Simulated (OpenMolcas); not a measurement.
**CH7BNP (SMILES CB(N)P): a chain of runs**

Aim: the energy (HF/ANO-RCC-MB), then a single-point energy (CASSCF(2,2)/ANO-RCC-VDZP), then the energy along one coordinate (CASPT2(2,2)/ANO-RCC-VDZP), then an energy scan (SC-NEVPT2(2,2)/ANO-RCC-VDZP), then the energy along one coordinate (MC-PDFT[tPBE](2,2)/ANO-RCC-VDZP) of CH7BNP. 

The calculation is run with OpenMolcas 26.06.

### 1 The system as given

CH7BNP: 11 atoms, total charge 0, spin state singlet. As SMILES, `CB(N)P`. Geometry: relaxed at PBE0-D4/def2-TZVP. This is one conformer, not always the lowest.

Bond lengths: C1–B2 1.573 Å, B2–N3 1.394 Å, B2–P4 1.937 Å, C1–H5 1.094 Å, C1–H6 1.094 Å, C1–H7 1.095 Å, N3–H8 1.005 Å, N3–H9 1.007 Å, P4–H10 1.420 Å, P4–H11 1.417 Å. Some angles: C1–B2–N3 120.8°, C1–B2–P4 119.5°, N3–B2–P4 119.5°, B2–C1–H5 111.6°, B2–C1–H6 113.3°, B2–C1–H7 110.2°, B2–N3–H8 124.1°, B2–N3–H9 122.3°, B2–P4–H10 98.9°, B2–P4–H11 97.1°.

### 2 The energy at HF/ANO-RCC-MB (DKH2) (run 1)

The input, input.xyz:

```xyz
11

C     -1.093200     0.922600    -0.128000
B      0.002900    -0.179800     0.111900
N      0.427100    -0.495900     1.401400
P      0.670900    -1.204900    -1.389100
H     -1.903500     0.553200    -0.763700
H     -1.537000     1.299300     0.798300
H     -0.659600     1.776600    -0.659200
H      1.134100    -1.179200     1.611000
H      0.043300    -0.049800     2.218400
H      2.007200    -1.393300    -0.948800
H      0.973300    -0.105700    -2.231400
```

The input, step1.input:

```
&GATEWAY
COORD=input.xyz
BASIS=ANO-RCC-MB
GROUP=NoSym
&SEWARD
&SCF
PRORBITALS=0
&LOCALISATION
OCCUPIED
FREEZE
PIPEK-MEZEY
&LOCALISATION
FILEORB=$Project.LocOrb
VIRTUAL
PIPEK-MEZEY
```

Run with:

```
$ export MOLCAS_MEM=1860
$ pymolcas step1.input > step1.log
```

The log of the run:

```text
--- Start Module: gateway ---
[...]
--- Stop Module: gateway /rc=_RC_ALL_IS_WELL_ ---
[...]
      Basis functions           31
[...]
       Convergence after   9 Iterations
[...]
::    Total SCF energy                               -462.5259318272
[...]
      Total spin, S                                     0.0000000000
[...]
      Total electronic charge=   40.000000
      Total            charge=   -0.000000
[...]
      Dipole Moment (debye):
      Origin of the operator (angstrom)=    0.1830   -0.4566   -0.3156
                   X=  7.6518E-01               Y=  1.0601E+00               Z=  2.4749E+00           Total=  2.7990E+00
      Quadrupole Moment (debye*angstrom):
[...]
--- Start Module: localisation ---
[...]
--- Stop Module: localisation /rc=_RC_ALL_IS_WELL_ ---
--- Start Module: localisation ---
[...]
--- Stop Module: localisation /rc=_RC_ALL_IS_WELL_ ---
[...]
```

It took 2.6 s on 1 thread of Intel Xeon 6975P-C (Granite Rapids), shared host; peak memory 0.38 GiB.

### 3 The energy at CASSCF(2,2)/ANO-RCC-VDZP (DKH2, RICD fitting) (run 2)

input.xyz is that of step 2.

The input, step2.inp:

```
>>> EXPORT MOLCAS_PRINT=2
&GATEWAY
Coord=input.xyz
Basis=ANO-RCC-MB
Group=NoSym
&SEWARD
&RASSCF
FileOrb=$CurrDir/step1.LocOrb
Alter=2
1 16 20
1 21 30
Spin=1
Nactel=2 0 0
Inactive=19
Ras2=2
OrbListing=Nothing
>>> COPY $Project.RunFile RUNFIL1
>>> COPY $Project.RasOrb INPORB
&GATEWAY
Coord=input.xyz
Basis=ANO-RCC-VDZP
Group=NoSym
RICD
&SEWARD
>>> COPY $Project.RunFile RUNFIL2
&EXPBAS
&RASSCF
FileOrb=$Project.ExpOrb
Spin=1
Nactel=2 0 0
Inactive=19
Ras2=2
OrbListing=Nothing
OrbAppear=Compact
```

Run with:

```
$ export MOLCAS_MEM=1860
$ pymolcas step2.inp > step2.log
```

The log of the run:

```text
--- Start Module: gateway ---
[...]
--- Stop Module: gateway /rc=_RC_ALL_IS_WELL_ ---
[...]
      Basis functions           31
[...]
      Number of active orbitals                  2
[...]
      Spin quantum number                      0.0
[...]
      Active orbitals                            2
[...]
      Number of CSFs                             3
[...]
      Number of root(s) required                 1
[...]
      Convergence after 10 iterations
[...]
      printout of CI-coefficients larger than  0.05 for root  1
      energy=    -462.536085
      conf/sym  11     Coeff  Weight
             1  20   0.99679 0.99360
             3  02  -0.08001 0.00640
      Natural orbitals and occupation numbers for root  1
      sym 1:   1.987196   0.012804
      ************************************************************************************************************************
      *                                                    Final results                                                     *
[...]
::    RASSCF root number  1 Total energy:   -462.53608505
[...]
      Basis functions           95
[...]
--- Start Module: expbas ---
[...]
--- Stop Module: expbas /rc=_RC_ALL_IS_WELL_ ---
--- Start Module: rasscf ---
[...]
      Convergence after 12 iterations
[...]
      Natural orbitals and occupation numbers for root  1
      sym 1:   1.987424   0.012576
      ************************************************************************************************************************
      *                                                    Final results                                                     *
[...]
::    RASSCF root number  1 Total energy:   -462.80578441
[...]
      Total electronic charge=   40.000000
      Total            charge=   -0.000000
[...]
      Dipole Moment (debye):
      Origin of the operator (angstrom)=    0.1830   -0.4566   -0.3156
                   X=  3.4377E-01               Y=  8.3294E-01               Z=  2.1334E+00           Total=  2.3159E+00
      Quadrupole Moment (debye*angstrom):
[...]
--- Stop Module: rasscf /rc=_RC_ALL_IS_WELL_ ---
[...]
```

It took 7.5 s on 1 thread of Intel Xeon 6975P-C (Granite Rapids), shared host; peak memory 0.38 GiB.

### 4 An energy scan at CASPT2(2,2)/ANO-RCC-VDZP (DKH2, RICD fitting, ipea shift 0.25 Eh, pt2 variant SS) (run 3)

The input, step3.inp:

```
>>> EXPORT MOLCAS_PRINT=2
>>> COPY $CurrDir/step2.RasOrb $Project.RasOrb
>>> ForEach K in (1, 2, 3, 4, 5, 6, 7, 8, 9)

&GATEWAY
 Coord
 $CurrDir/point$K.xyz
 Basis
 ANO-RCC-VDZP
 Group
 NoSym
 RICD

&SEWARD

&RASSCF
 FileOrb
 $Project.RasOrb
 Spin
 1
 Nactel
 2 0 0
 Inactive
 19
 Ras2
 2
 OrbListing
 Nothing
 OrbAppear
 Compact

&CASPT2
 Imaginary
 0.2
 Frozen
 8
>>> EndDo
```

Run with:

```
$ export MOLCAS_MEM=1860
$ pymolcas step3.inp > step3.log
```

The log of the run:

```text
[...]
      Basis functions           95
[...]
      Number of active orbitals                  2
[...]
      Spin quantum number                      0.0
[...]
      Active orbitals                            2
[...]
      Number of CSFs                             3
[...]
      Number of root(s) required                 1
[...]
      Convergence after 11 iterations
[...]
      printout of CI-coefficients larger than  0.05 for root  1
      energy=    -462.785717
      conf/sym  11     Coeff  Weight
             1  20   0.99808 0.99616
             3  02  -0.06196 0.00384
      Natural orbitals and occupation numbers for root  1
      sym 1:   1.992321   0.007679
      ************************************************************************************************************************
      *                                                    Final results                                                     *
[...]
::    RASSCF root number  1 Total energy:   -462.78571661
[...]
      E2 (Variational):          -0.5316169375
[...]
::    CASPT2 Root  1     Total energy:   -463.31733355
[...]
      Convergence after 10 iterations
[...]
      Natural orbitals and occupation numbers for root  1
      sym 1:   1.987423   0.012577
      ************************************************************************************************************************
      *                                                    Final results                                                     *
[...]
      Convergence after 11 iterations
[...]
      Natural orbitals and occupation numbers for root  1
      sym 1:   1.805827   0.194173
      ************************************************************************************************************************
      *                                                    Final results                                                     *
[...]
      Convergence after 10 iterations
[...]
      Natural orbitals and occupation numbers for root  1
      sym 1:   1.593357   0.406643
      ************************************************************************************************************************
      *                                                    Final results                                                     *
[...]
      Convergence after  9 iterations
[...]
      Natural orbitals and occupation numbers for root  1
      sym 1:   1.307011   0.692989
      ************************************************************************************************************************
      *                                                    Final results                                                     *
[...]
::    RASSCF root number  1 Total energy:   -462.65262330
[...]
::    CASPT2 Root  1     Total energy:   -463.15798872
[...]
      Convergence after  8 iterations
[...]
      Natural orbitals and occupation numbers for root  1
      sym 1:   1.091709   0.908291
      ************************************************************************************************************************
      *                                                    Final results                                                     *
[...]
::    RASSCF root number  1 Total energy:   -462.64935779
[...]
      Dipole Moment (debye):
      Origin of the operator (angstrom)=   -0.2559   -0.0152   -0.4116
                   X=  4.5955E-01               Y=  6.8243E-01               Z=  2.0850E+00           Total=  2.2415E+00
      Quadrupole Moment (debye*angstrom):
[...]
      E2 (Variational):          -0.5035885701
      Total energy:            -463.1529463637
[...]
      Reference weight:           0.83799
[...]
::    CASPT2 Root  1     Total energy:   -463.15294636
[...]
```

It took 50 s on 1 thread of Intel Xeon 6975P-C (Granite Rapids), shared host.

The scan, from its lowest point:

```csv
B2–C1 (Å),energy (kJ/mol)
1.416,43.4
1.573,0.0
1.730,19.2
1.966,94.9
2.281,211.2
2.674,329.3
3.146,415.6
3.775,461.8
4.719,475.0
```

### 5 The energy along one coordinate at SC-NEVPT2(2,2)/ANO-RCC-VDZP (DKH2, RICD fitting, pt2 variant SC-NEVPT2) (run 4)

The input, step4.input:

```
* CH7BNP NEVPT2
>>> EXPORT MOLCAS_PRINT=2
>>> COPY $CurrDir/step2.RasOrb $Project.RasOrb
>>> ForEach K in (1, 2, 3, 4, 5, 6, 7, 8, 9)

&GATEWAY
  Coord
  $CurrDir/point$K.xyz
  Basis
  ANO-RCC-VDZP
  Group
  NoSym
  RICD

&SEWARD

&RASSCF
  FileOrb
  $Project.RasOrb
  Spin
  1
  Nactel
  2 0 0
  Inactive
  19
  Ras2
  2
  OrbListing
  Nothing
  OrbAppear
  Compact

&CASPT2
  SC-NEVPT2
  Frozen
  8
>>> EndDo
```

Run with:

```
$ export MOLCAS_MEM=1860
$ pymolcas step4.input > step4.log
```

The log of the run:

```text
--- Start Module: gateway ---
[...]
--- Stop Module: gateway /rc=_RC_ALL_IS_WELL_ ---
[...]
      Basis functions           95
[...]
      Number of active orbitals                  2
[...]
      Spin quantum number                      0.0
[...]
      Active orbitals                            2
[...]
      Number of CSFs                             3
[...]
      Number of root(s) required                 1
[...]
      Convergence after 11 iterations
[...]
      printout of CI-coefficients larger than  0.05 for root  1
      energy=    -462.785717
      conf/sym  11     Coeff  Weight
             1  20   0.99808 0.99616
             3  02  -0.06196 0.00384
      Natural orbitals and occupation numbers for root  1
      sym 1:   1.992321   0.007679
      ************************************************************************************************************************
      *                                                    Final results                                                     *
[...]
::    RASSCF root number  1 Total energy:   -462.78571661
[...]
      E2 (Variational):          -0.5266512147
[...]
::    SC-NEVPT2 Root  1     Total energy:   -463.31232095
[...]
      Convergence after 10 iterations
[...]
      Natural orbitals and occupation numbers for root  1
      sym 1:   1.987423   0.012577
      ************************************************************************************************************************
      *                                                    Final results                                                     *
[...]
      Convergence after 11 iterations
[...]
      Natural orbitals and occupation numbers for root  1
      sym 1:   1.805827   0.194173
      ************************************************************************************************************************
      *                                                    Final results                                                     *
[...]
      Convergence after 10 iterations
[...]
      Natural orbitals and occupation numbers for root  1
      sym 1:   1.593357   0.406643
      ************************************************************************************************************************
      *                                                    Final results                                                     *
[...]
      Convergence after  9 iterations
[...]
      Natural orbitals and occupation numbers for root  1
      sym 1:   1.307011   0.692989
      ************************************************************************************************************************
      *                                                    Final results                                                     *
[...]
::    RASSCF root number  1 Total energy:   -462.65262330
[...]
::    SC-NEVPT2 Root  1     Total energy:   -463.15394038
[...]
--- Start Module: rasscf ---
[...]
      Convergence after  8 iterations
[...]
      Natural orbitals and occupation numbers for root  1
      sym 1:   1.091709   0.908291
      ************************************************************************************************************************
      *                                                    Final results                                                     *
[...]
::    RASSCF root number  1 Total energy:   -462.64935779
[...]
      Total electronic charge=   40.000000
      Total            charge=   -0.000000
[...]
--- Stop Module: rasscf /rc=_RC_ALL_IS_WELL_ ---
[...]
      E2 (Variational):          -0.4997739964
      Total energy:            -463.1491317900
[...]
      Reference weight:           0.83775
[...]
::    SC-NEVPT2 Root  1     Total energy:   -463.14913179
[...]
```

Wall time 47 s (1 thread of Intel Xeon 6975P-C (Granite Rapids), shared host).

The scan, from its lowest point:

```
B2–C1 (Å)  energy (kJ/mol)
    1.416             46.0
    1.573              0.0
    1.730             16.9
    1.966             90.2
    2.281            205.8
    2.674            326.2
    3.146            415.5
    3.775            461.8
    4.719            474.5
```

### 6 An energy scan at MC-PDFT[tPBE](2,2)/ANO-RCC-VDZP (DKH2, RICD fitting) (run 5)

The input, step5.input:

```
* CH7BNP MC-PDFT
>>> COPY $CurrDir/step2.RasOrb $Project.RasOrb
>>> ForEach K in (1, 2, 3, 4, 5, 6, 7, 8, 9)
&GATEWAY
Coord = $CurrDir/point$K.xyz
Basis = ANO-RCC-VDZP
Group = NoSym
RICD
&SEWARD
&RASSCF
FileOrb = $Project.RasOrb
Spin = 1
Nactel = 2 0 0
Inactive = 19
Ras2 = 2
OrbListing = Nothing
OrbAppear = Compact
&MCPDFT
KSDFT = T:PBE
>>> EndDo
```

Run with:

```
$ export MOLCAS_MEM=1860
$ pymolcas step5.input > step5.log
```

The log of the run:

```text
--- Start Module: gateway ---
[...]
--- Stop Module: gateway /rc=_RC_ALL_IS_WELL_ ---
[...]
      Basis functions           95
[...]
      Number of active orbitals                  2
[...]
      Spin quantum number                      0.0
[...]
      Active orbitals                            2
[...]
      Number of CSFs                             3
[...]
      Number of root(s) required                 1
[...]
      Convergence after 11 iterations
[...]
      printout of CI-coefficients larger than  0.05 for root  1
      energy=    -462.785717
      conf/sym  11     Coeff  Weight
             1  20   0.99808 0.99616
             3  02  -0.06196 0.00384
      Natural orbitals and occupation numbers for root  1
      sym 1:   1.992321   0.007679
      ************************************************************************************************************************
      *                                                    Final results                                                     *
[...]
::    RASSCF root number  1 Total energy:   -462.78571661
[...]
::    MCPDFT root number  1 Total energy:   -463.87769253
[...]
      Convergence after 10 iterations
[...]
      Natural orbitals and occupation numbers for root  1
      sym 1:   1.987423   0.012577
      ************************************************************************************************************************
      *                                                    Final results                                                     *
[...]
      Convergence after 11 iterations
[...]
      Natural orbitals and occupation numbers for root  1
      sym 1:   1.805827   0.194173
      ************************************************************************************************************************
      *                                                    Final results                                                     *
[...]
      Convergence after 10 iterations
[...]
      Natural orbitals and occupation numbers for root  1
      sym 1:   1.593357   0.406643
      ************************************************************************************************************************
      *                                                    Final results                                                     *
[...]
      Convergence after  9 iterations
[...]
      Natural orbitals and occupation numbers for root  1
      sym 1:   1.307011   0.692989
      ************************************************************************************************************************
      *                                                    Final results                                                     *
[...]
::    RASSCF root number  1 Total energy:   -462.65262330
[...]
::    MCPDFT root number  1 Total energy:   -463.70748201
[...]
      Convergence after  8 iterations
[...]
      Natural orbitals and occupation numbers for root  1
      sym 1:   1.091709   0.908291
      ************************************************************************************************************************
      *                                                    Final results                                                     *
[...]
::    RASSCF root number  1 Total energy:   -462.64935779
[...]
      Total electronic charge=   40.000000
      Total            charge=   -0.000000
[...]
      Dipole Moment (debye):
      Origin of the operator (angstrom)=   -0.2559   -0.0152   -0.4116
                   X=  4.5955E-01               Y=  6.8243E-01               Z=  2.0850E+00           Total=  2.2415E+00
      Quadrupole Moment (debye*angstrom):
[...]
::    MCPDFT root number  1 Total energy:   -463.70247875
[...]
```

Run time: 56 s. Hardware: 1 thread of Intel Xeon 6975P-C (Granite Rapids), shared host.

The scan, from its lowest point:

| B2–C1 (Å) | energy (kJ/mol) |
| --- | --- |
| 1.416 | 40.3 |
| 1.573 | 0.0 |
| 1.730 | 20.0 |
| 1.966 | 95.4 |
| 2.281 | 212.9 |
| 2.674 | 337.1 |
| 3.146 | 434.1 |
| 3.775 | 487.2 |
| 4.719 | 500.3 |

### 7 Results

| quantity | value |
| --- | --- |
| run 1, HF/ANO-RCC-MB: total energy | -462.52593 Eh |
| run 1, HF/ANO-RCC-MB: dipole moment | 2.80 D |
| run 1, HF/ANO-RCC-MB: HOMO energy | -10.27 eV |
| run 1, HF/ANO-RCC-MB: LUMO energy | 4.62 eV |
| run 1, HF/ANO-RCC-MB: HOMO–LUMO gap | 14.89 eV |
| run 2, CASSCF(2,2)/ANO-RCC-VDZP: total energy | -462.80578 Eh |
| run 2, CASSCF(2,2)/ANO-RCC-VDZP: dipole moment (CASSCF density) | 2.32 D |
| run 3, CASPT2(2,2)/ANO-RCC-VDZP: lowest energy of the scan | -463.33386 Eh |
| run 4, SC-NEVPT2(2,2)/ANO-RCC-VDZP: lowest energy of the scan | -463.32984 Eh |
| run 5, MC-PDFT[tPBE](2,2)/ANO-RCC-VDZP: lowest energy of the scan | -463.89303 Eh |

What this shows: Mulliken charges (run 1, HF/ANO-RCC-MB) run from -0.65 on N3 to +0.36 on B2; they depend strongly on the basis. Mulliken charges (run 2, CASSCF(2,2)/ANO-RCC-VDZP) run from -0.08 on H6 to +0.19 on B2; they depend strongly on the basis.
